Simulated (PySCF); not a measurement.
# C6H9NO2: runs on many settings

Aim: see how C6H9NO2 (`C=CNC(=O)/C=C/OC`) answers to the choice of functional, basis, grid and SCF options.

Programs: PySCF 2.14.0, with density-fitted response routines of our own. Each step states its level of theory. These are calculated values for one molecule, in the gas phase or a continuum, unless marked as measured. Atoms are numbered from 0 throughout.

## (1) The starting structure

18 atoms, charge 0, multiplicity 1; geometry from: GFN2-xTB.

Bonds of the start (Å): C0–C1 1.32, C1–N2 1.38, N2–C3 1.37, C3–O4 1.22, C3–C5 1.47, C5–C6 1.34, C6–O7 1.33, O7–C8 1.41, C0–H9 1.08, C0–H10 1.07, C1–H11 1.08, N2–H12 1.01, C5–H13 1.08, C6–H14 1.08, C8–H15 1.09, C8–H16 1.09, C8–H17 1.09.

## (2) Indirect couplings: PBE0/IGLO-II in water

The job: settings as JSON, then the geometry in Å.

```
{"job": {"kind": "j", "xc": "PBE0", "basis": "IGLO-II", "solvent": "water", "scf": {"damp": 0.3, "aux": "def2-universal-jkfit"}}, "charge": 0, "multiplicity": 1}
C      3.785792     1.103052     0.065176
C      2.848460     0.276752     0.504456
N      1.525781     0.323784     0.105841
C      0.564574    -0.540825     0.573421
O      0.817756    -1.416524     1.377506
C     -0.768139    -0.297525     0.008668
C     -1.791064    -1.073764     0.384886
O     -3.068371    -1.028496     0.001383
C     -3.443150    -0.039291    -0.934398
H      3.573534     1.882594    -0.647499
H      4.799186     1.022493     0.408005
H      3.041586    -0.510557     1.217976
H      1.270406     1.037407    -0.561587
H     -0.876191     0.509544    -0.699168
H     -1.619537    -1.868968     1.100260
H     -4.508794    -0.174992    -1.108499
H     -2.899464    -0.162760    -1.875689
H     -3.261124     0.964393    -0.539061
```

Level: PBE0/IGLO-II indirect spin-spin coupling, non-relativistic, IEF-PCM water.

Launch:

```
> OMP_NUM_THREADS=1 python probes_run.py task.json out
```

One launch serves the whole session: the jobs run in the order shown.

The program printed:

```text
damping 0.30 in the first 6 cycles
final grid: 149008 points
cycle   1  E = -438.6815429769  dE =  1.543e+00  |g| = 9.537e-01  |ddm| = 3.388e+00
cycle   2  E = -438.6976651785  dE = -1.612e-02  |g| = 9.302e-01  |ddm| = 1.254e+00
cycle   3  E = -438.7031557529  dE = -5.491e-03  |g| = 9.255e-01  |ddm| = 1.157e+00
cycle   4  E = -438.6752034716  dE =  2.795e-02  |g| = 9.795e-01  |ddm| = 1.206e+00
cycle   5  E = -438.6719809076  dE =  3.223e-03  |g| = 1.011e+00  |ddm| = 1.253e+00
cycle   6  E = -438.0146221588  dE =  6.574e-01  |g| = 2.064e+00  |ddm| = 2.223e+00
cycle   7  E = -436.7617828108  dE =  1.253e+00  |g| = 3.459e+00  |ddm| = 3.201e+00
cycle   8  E = -438.8072761114  dE = -2.045e+00  |g| = 4.807e-01  |ddm| = 1.640e+00
cycle   9  E = -438.8269642540  dE = -1.969e-02  |g| = 3.394e-01  |ddm| = 4.686e-01
cycle  10  E = -438.8509803780  dE = -2.402e-02  |g| = 2.798e-02  |ddm| = 2.099e-01
cycle  11  E = -438.8510571134  dE = -7.674e-05  |g| = 2.072e-02  |ddm| = 3.231e-02
cycle  12  E = -438.8511429390  dE = -8.583e-05  |g| = 3.161e-03  |ddm| = 1.353e-02
cycle  13  E = -438.8511446864  dE = -1.747e-06  |g| = 1.088e-03  |ddm| = 2.560e-03
cycle  14  E = -438.8511449146  dE = -2.282e-07  |g| = 4.331e-04  |ddm| = 8.958e-04
cycle  15  E = -438.8511449561  dE = -4.147e-08  |g| = 5.292e-05  |ddm| = 2.716e-04
cycle  16  E = -438.8511449566  dE = -5.721e-10  |g| = 3.007e-05  |ddm| = 6.062e-05
converged SCF energy = -438.8511449566

Indirect spin-spin couplings (Hz)
  i      j    bonds     total        FC       PSO       DSO        SD
  0 C    9 H    1    143.095   141.939     0.502     0.654         -
  0 C   10 H    1    153.492   152.434     0.442     0.616         -
  0 C   11 H    2      1.730     3.034    -0.771    -0.534         -
  0 C   12 H    3      2.612     3.133    -0.490    -0.031         -
  0 C   14 H    6     -0.178    -0.150     0.156    -0.184         -
  1 C    9 H    2     -5.843    -4.159    -1.212    -0.472         -
  1 C   10 H    2      2.547     4.190    -1.191    -0.452         -
  1 C   11 H    1    159.313   158.537    -0.273     1.048         -
  1 C   12 H    2      1.349     2.090    -0.265    -0.475         -
  1 C   13 H    4      0.369     0.396     0.198    -0.225         -
  2 N    9 H    3     -3.790    -3.918     0.143    -0.015         -
  2 N   10 H    3     -6.970    -7.036    -0.131     0.197         -
  2 N   11 H    2     -2.175    -2.395     0.164     0.057         -
  2 N   12 H    1    -87.541   -85.484    -1.577    -0.480         -
  2 N   13 H    3     -0.726    -0.744     0.116    -0.099         -
  2 N   14 H    4      0.285     0.280    -0.100     0.105         -
  3 C    9 H    4     -0.233    -0.292     0.288    -0.229         -
  3 C   10 H    4      0.878     0.853     0.320    -0.296         -
  3 C   11 H    3      2.623     2.985    -0.486     0.124         -
  3 C   12 H    2      4.743     5.808    -0.751    -0.314         -
  3 C   13 H    2      0.523     0.993    -0.500     0.030         -
  3 C   14 H    3      4.415     4.676    -0.470     0.208         -
  3 C   16 H    5     -0.155    -0.182     0.051    -0.025         -
  3 C   17 H    5     -0.156    -0.182     0.052    -0.025         -
  4 O   12 H    3      0.095    -1.383     1.048     0.430         -
  4 O   13 H    3     -1.254    -1.859     0.286     0.319         -
  5 C    9 H    5      0.541     0.540     0.082    -0.081         -
  5 C   10 H    5      0.893     0.905     0.205    -0.218         -
  5 C   11 H    4     -0.495    -0.467     0.236    -0.264         -
  5 C   12 H    3      1.158     1.207    -0.316     0.267         -
  5 C   13 H    1    146.003   144.601     0.266     1.136         -
  5 C   14 H    2      4.272     5.550    -1.006    -0.273         -
  5 C   15 H    4      0.179     0.315     0.221    -0.357         -
  5 C   16 H    4      0.459     0.497    -0.255     0.217         -
  5 C   17 H    4      0.459     0.498    -0.256     0.217         -
  6 C    9 H    6     -0.154    -0.135     0.106    -0.125         -
  6 C   12 H    4      0.507     0.396     0.306    -0.195         -
  6 C   13 H    2     -4.813    -3.358    -1.168    -0.287         -
  6 C   14 H    1    172.199   171.751    -0.710     1.157         -
  6 C   15 H    3     10.577    10.753     0.453    -0.629         -
  6 C   16 H    3      1.553     1.792    -0.168    -0.072         -
  6 C   17 H    3      1.548     1.788    -0.169    -0.072         -
  7 O   13 H    3     -2.388    -2.786     0.332     0.066         -
  7 O   14 H    2    -22.773   -23.418     0.534     0.112         -
  7 O   15 H    2    -12.849   -12.390    -0.530     0.070         -
  7 O   16 H    2     -1.253    -0.719    -0.673     0.138         -
  7 O   17 H    2     -1.256    -0.722    -0.672     0.138         -
  8 C   13 H    4      0.361     0.331    -0.292     0.322         -
  8 C   14 H    3      8.033     8.150     0.523    -0.640         -
  8 C   15 H    1    136.694   136.009    -0.047     0.732         -
  8 C   16 H    1    132.161   131.417    -0.050     0.793         -
  8 C   17 H    1    132.158   131.415    -0.050     0.793         -
  9 H   10 H    2     -5.421    -5.511     3.641    -3.551         -
  9 H   11 H    3     14.479    15.029     2.676    -3.226         -
 10 H   11 H    3      9.469     9.862     0.236    -0.630         -
 10 H   12 H    4     -0.564    -0.276     1.568    -1.856         -
 10 H   13 H    6     -0.157    -0.085     0.711    -0.783         -
 11 H   12 H    3     10.555    10.829     3.443    -3.717         -
 12 H   13 H    4      0.190    -0.079    -2.543     2.812         -
 13 H   14 H    3     11.488    11.994     2.477    -2.984         -
 13 H   15 H    5     -0.170    -0.074     1.047    -1.143         -
 13 H   16 H    5     -0.152    -0.326    -1.843     2.017         -
 13 H   17 H    5     -0.154    -0.329    -1.850     2.024         -
 14 H   15 H    4     -0.296    -0.155     1.861    -2.002         -
 14 H   16 H    4     -0.993    -0.770     1.654    -1.877         -
 14 H   17 H    4     -0.993    -0.769     1.656    -1.879         -
 15 H   16 H    2    -13.031   -12.857     2.408    -2.582         -
 15 H   17 H    2    -13.020   -12.846     2.410    -2.584         -
 16 H   17 H    2    -11.313   -11.194     2.264    -2.383         -
```

It took 1.9 min on 1 thread of AMD EPYC, shared host; peak memory 1.1 GiB.

Couplings of 1 Hz or more, nine at most for each number of bonds, with means over like pairs (isotopes 13C, 1H, 15N, 17O):

```csv
pair,bonds,J (Hz),Fermi contact (Hz),dihedral (°)
C6–H14,1,172.2,171.8,–
C1–H11,1,159.3,158.5,–
C0–H10,1,153.5,152.4,–
C5–H13,1,146.0,144.6,–
C0–H9,1,143.1,141.9,–
C8–H15,1,133.7,132.9,–
N2–H12,1,-87.5,-85.5,–
O7–H14,2,-22.8,-23.4,–
H15–H16,2,-12.5,-12.3,–
C1–H9,2,-5.8,-4.2,–
H9–H10,2,-5.4,-5.5,–
O7–H15,2,-5.1,-4.6,–
C6–H13,2,-4.8,-3.4,–
C3–H12,2,4.7,5.8,–
C5–H14,2,4.3,5.5,–
C1–H10,2,2.5,4.2,–
H9–H11,3,14.5,15.0,180
H13–H14,3,11.5,12.0,-180
H11–H12,3,10.6,10.8,180
H10–H11,3,9.5,9.9,0
C8–H14,3,8.0,8.2,-180
N2–H10,3,-7.0,-7.0,180
C6–H15,3,4.6,4.8,–
C3–H14,3,4.4,4.7,0
N2–H9,3,-3.8,-3.9,0
```

The spin-dipole term was not solved, so all couplings lack that part.

The response was solved for the nuclei of H alone, so couplings that need other nuclei can be missing.

Quadrupole couplings from the field gradients of the same density:

```csv
atom,isotope,eQq/h (MHz),η
O7,17O,-10.5,0.50
O4,17O,8.746,0.28
N2,14N,-3.844,0.11
```

## (3) Shielding tensors: PBE0/pcSseg-1

Same as in step 2 but for these lines:

```diff
@@ -1,2 +1,2 @@
-{"job": {"kind": "j", "xc": "PBE0", "basis": "IGLO-II", "solvent": "water", "scf": {"damp": 0.3, "aux": "def2-universal-jkfit"}}, "charge": 0, "multiplicity": 1}
+{"job": {"kind": "nmr", "xc": "PBE0", "basis": "pcSseg-1", "pop": true, "scf": {"guess": "random", "max_cycle": 79}}, "charge": 0, "multiplicity": 1}
 C      3.785792     1.103052     0.065176
```

With the program's defaults for keys left out, this is: GIAO PBE0/pcSseg-1 NMR shielding, non-relativistic, gas phase.

The program printed:

```text
start from random orthonormal orbitals
final grid: 149008 points
cycle   1  E = -361.1568014216  dE = -2.769e+02  |g| = 1.747e+01  |ddm| = 3.712e+02
cycle   2  E = -249.8814235800  dE =  1.113e+02  |g| = 1.749e+01  |ddm| = 7.556e+01
cycle   3  E = -394.8577492283  dE = -1.450e+02  |g| = 7.984e+00  |ddm| = 1.084e+02
cycle   4  E = -315.3987114876  dE =  7.946e+01  |g| = 1.446e+01  |ddm| = 9.684e+01
cycle   5  E = -391.4108585054  dE = -7.601e+01  |g| = 1.006e+01  |ddm| = 5.730e+01
cycle   6  E = -410.6187584545  dE = -1.921e+01  |g| = 6.574e+00  |ddm| = 5.837e+01
cycle   7  E = -402.9345483669  dE =  7.684e+00  |g| = 8.261e+00  |ddm| = 5.788e+01
cycle   8  E = -438.0643421292  dE = -3.513e+01  |g| = 1.622e+00  |ddm| = 1.460e+01
cycle   9  E = -437.5446407775  dE =  5.197e-01  |g| = 2.376e+00  |ddm| = 3.888e+00
cycle  10  E = -438.6218536637  dE = -1.077e+00  |g| = 4.916e-01  |ddm| = 2.815e+00
cycle  11  E = -438.6651717172  dE = -4.332e-02  |g| = 2.143e-01  |ddm| = 5.115e-01
cycle  12  E = -438.6740614064  dE = -8.890e-03  |g| = 5.453e-02  |ddm| = 1.667e-01
cycle  13  E = -438.6747512474  dE = -6.898e-04  |g| = 1.009e-02  |ddm| = 4.624e-02
cycle  14  E = -438.6747715654  dE = -2.032e-05  |g| = 3.914e-03  |ddm| = 1.126e-02
cycle  15  E = -438.6747751020  dE = -3.537e-06  |g| = 1.181e-03  |ddm| = 4.322e-03
cycle  16  E = -438.6747754088  dE = -3.068e-07  |g| = 4.899e-04  |ddm| = 1.191e-03
cycle  17  E = -438.6747754565  dE = -4.765e-08  |g| = 1.955e-04  |ddm| = 5.778e-04
cycle  18  E = -438.6747754647  dE = -8.194e-09  |g| = 5.814e-05  |ddm| = 2.101e-04
cycle  19  E = -438.6747754650  dE = -3.580e-10  |g| = 3.989e-05  |ddm| = 7.214e-05
cycle  20  E = -438.6747754653  dE = -3.000e-10  |g| = 1.735e-05  |ddm| = 4.434e-05
converged SCF energy = -438.6747754653

GIAO shielding tensors (ppm)
atom      isotropic    diamagn.    paramagn.     s11        s22        s33       span
  0 C       93.705     254.575    -160.870     -0.540    115.745    165.910    166.450
  1 C       49.718     247.825    -198.107    -69.209     60.846    157.517    226.726
  2 N      102.639     331.195    -228.556      6.257    129.717    171.945    165.688
  3 C       23.166     246.337    -223.171    -70.984     46.330     94.153    165.137
  4 O      -33.203     402.222    -435.425   -310.524   -171.190    382.104    692.628
  5 C       88.948     263.014    -174.066     11.754    103.817    151.274    139.521
  6 C       15.227     254.071    -238.844    -91.357     31.232    105.804    197.161
  7 O      202.273     391.425    -189.152     68.594    203.400    334.825    266.230
  8 C      130.157     247.399    -117.241    100.198    110.500    179.774     79.576
  9 H       27.279      31.769      -4.490     25.115     25.428     31.294      6.179
 10 H       27.275      26.640       0.635     25.413     25.501     30.912      5.500
 11 H       24.264      29.772      -5.509     21.106     23.114     28.572      7.466
 12 H       25.629      38.663     -13.035     21.115     25.946     29.825      8.710
 13 H       27.222      37.641     -10.419     24.364     24.573     32.730      8.365
 14 H       23.746      31.244      -7.498     20.378     23.037     27.822      7.444
 15 H       27.490      26.626       0.864     23.477     26.135     32.859      9.382
 16 H       28.184      30.475      -2.291     25.194     26.262     33.096      7.902
 17 H       28.182      30.545      -2.363     25.189     26.265     33.094      7.906
```

Wall time 1.8 min (1 thread of AMD EPYC, shared host); peak memory 0.8 GiB.

Despite a poor start guess, the SCF converged in 20 cycles.

The references, computed at this level on geometries of the same kind, shield at (ppm): 1H TMS 31.72, 13C TMS 186.9, 15N NH3 267.7, 17O H2O 336.1. Their shielding less the atom's gives the shift. The references are single molecules in the gas phase, so shifts against H2O, NH3, PH3, H3PO4 or CFCl3 are not on the usual liquid scales and can be off by tens of ppm. Atoms listed in one row are averaged.

```csv
atoms,environment,σ (ppm),δ (ppm),δ scaled to CDCl3
C6,alkene carbon bearing oxygen,15.2,171.7,165.7
C3,amide carbonyl carbon,23.2,163.8,157.9
C1,alkene carbon bearing nitrogen,49.7,137.2,132.0
C5,β carbon of an enol-ether or enamine type C=C,88.9,98.0,93.7
C0,β carbon of an enol-ether or enamine type C=C,93.7,93.2,89.1
C8,methyl carbon bonded to O,130.2,56.8,53.5
H14,hydrogen on an alkene carbon bearing oxygen,23.75,7.97,7.62
H11,hydrogen on an alkene carbon bearing nitrogen,24.26,7.45,7.13
H12,hydrogen on an amide-type nitrogen,25.63,6.09,–
H13,hydrogen on a β carbon of an enol-ether or enamine type C=C,27.22,4.49,4.34
H10,hydrogen on a β carbon of an enol-ether or enamine type C=C,27.28,4.44,4.29
H9,hydrogen on a β carbon of an enol-ether or enamine type C=C,27.28,4.44,4.29
"H15, H16, H17",hydrogen on a methyl carbon bonded to O,27.95,3.76,3.65
N2,amide-type nitrogen,102.6,165.1,–
O4,amide-type carbonyl oxygen,-33.2,369.3,–
O7,ether oxygen,202.3,133.8,–
```

The scaled column applies a straight-line fit of computed shieldings to shifts measured in CDCl3 (root-mean-square error 0.16 ppm for H, 1.9 ppm for C).

Charges from the same density, by scheme (e):

```csv
atoms,Mulliken,IAO,Hirshfeld,ESP fit
C0,-0.21,-0.39,-0.14,-0.67
C1,0.04,-0.03,0.00,0.12
N2,-0.50,-0.30,-0.09,-0.44
C3,0.57,0.43,0.16,0.64
O4,-0.44,-0.51,-0.29,-0.54
C5,-0.42,-0.33,-0.12,-0.61
C6,0.29,0.12,0.06,0.33
O7,-0.45,-0.29,-0.09,-0.30
C8,-0.05,-0.21,-0.03,-0.10
```

Mayer bond orders: C0–C1 1.89, C1–N2 1.04, N2–C3 1.05, C3–O4 1.91, C3–C5 0.99, C5–C6 1.73, C6–O7 1.09, O7–C8 0.89.

(Part 1 of 3 ends here.)
